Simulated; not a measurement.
# CaSnO3: the cost of one run

Method: DFT PBE, scalar-relativistic, plane waves, PAW.

## (1) The structure to begin with

It takes space group P4/mmm (No. 123, tetragonal). The conventional cell has a = 3.708 Å, b = 3.708 Å, c = 3.971 Å, α = 90.00°, β = 90.00°, γ = 90.00°. Ca (site symmetry 4/mmm) has 4 O at 1.85 Å as nearest neighbours. Sn (site symmetry 4/mmm) has 2 O at 1.99 Å as nearest neighbours. Around O (site symmetry mmm) lie 2 Ca at 1.85 Å and 2 O at 1.85 Å. O (site symmetry 4/mmm) has 4 O at 1.85 Å and 2 Sn at 1.99 Å as nearest neighbours.

Structure file:

```cif
data_structure
_symmetry_space_group_name_H-M 'P 1'
_symmetry_Int_Tables_number 1
_cell_length_a 3.7080
_cell_length_b 3.7080
_cell_length_c 3.9710
_cell_angle_alpha 90.000
_cell_angle_beta 90.000
_cell_angle_gamma 90.000
_cell_volume 54.60
loop_
_atom_site_label
_atom_site_type_symbol
_atom_site_fract_x
_atom_site_fract_y
_atom_site_fract_z
_atom_site_occupancy
Ca1 Ca 0.00000 0.00000 0.50000 1
Sn1 Sn 0.50000 0.50000 0.00000 1
O1 O 0.00000 0.50000 0.50000 1
O2 O 0.50000 0.00000 0.50000 1
O3 O 0.50000 0.50000 0.50000 1
```

The cell is invented: random cell by space group and Wyckoff sites (P4/mmm, No. 123). The dimensions are guesses.

## (2) Probe: one point on a coarse mesh

Input file input.yaml:

```yaml
crystal:
  lattice:
    - [3.70798817, 0.0, 0.0]
    - [0.0, 3.70798817, 0.0]
    - [0.0, 0.0, 3.97101535]
  atoms:
    - { symbol: Ca, position: [0.0, 0.0, 0.5] }
    - { symbol: Sn, position: [0.5, 0.5, 0.0] }
    - { symbol: O, position: [0.0, 0.5, 0.5] }
    - { symbol: O, position: [0.5, 0.0, 0.5] }
    - { symbol: O, position: [0.5, 0.5, 0.5] }
basis:
  ecutwfc: 420
kpoints:
  mp_grid: { grid: [6, 6, 4] }
hamiltonian:
  xc: pbe
scf:
  occupations: { method: gaussian, width: 0.1 }
  lower_state_search: "off"
output:
  forces: true
  stress: true
  eigenvalues: true
```

The run is started by

```bash
> dft run input.yaml --threads 1 --pin off --max-ram 2560MiB --backend cpu --events-out ev --progress --plain --runs-dir out
```

What time and memory should one allow on 1 thread of AMD EPYC 7R43 (Zen 3), shared host?

About 2.5 s, with a peak of 0.38 GiB.
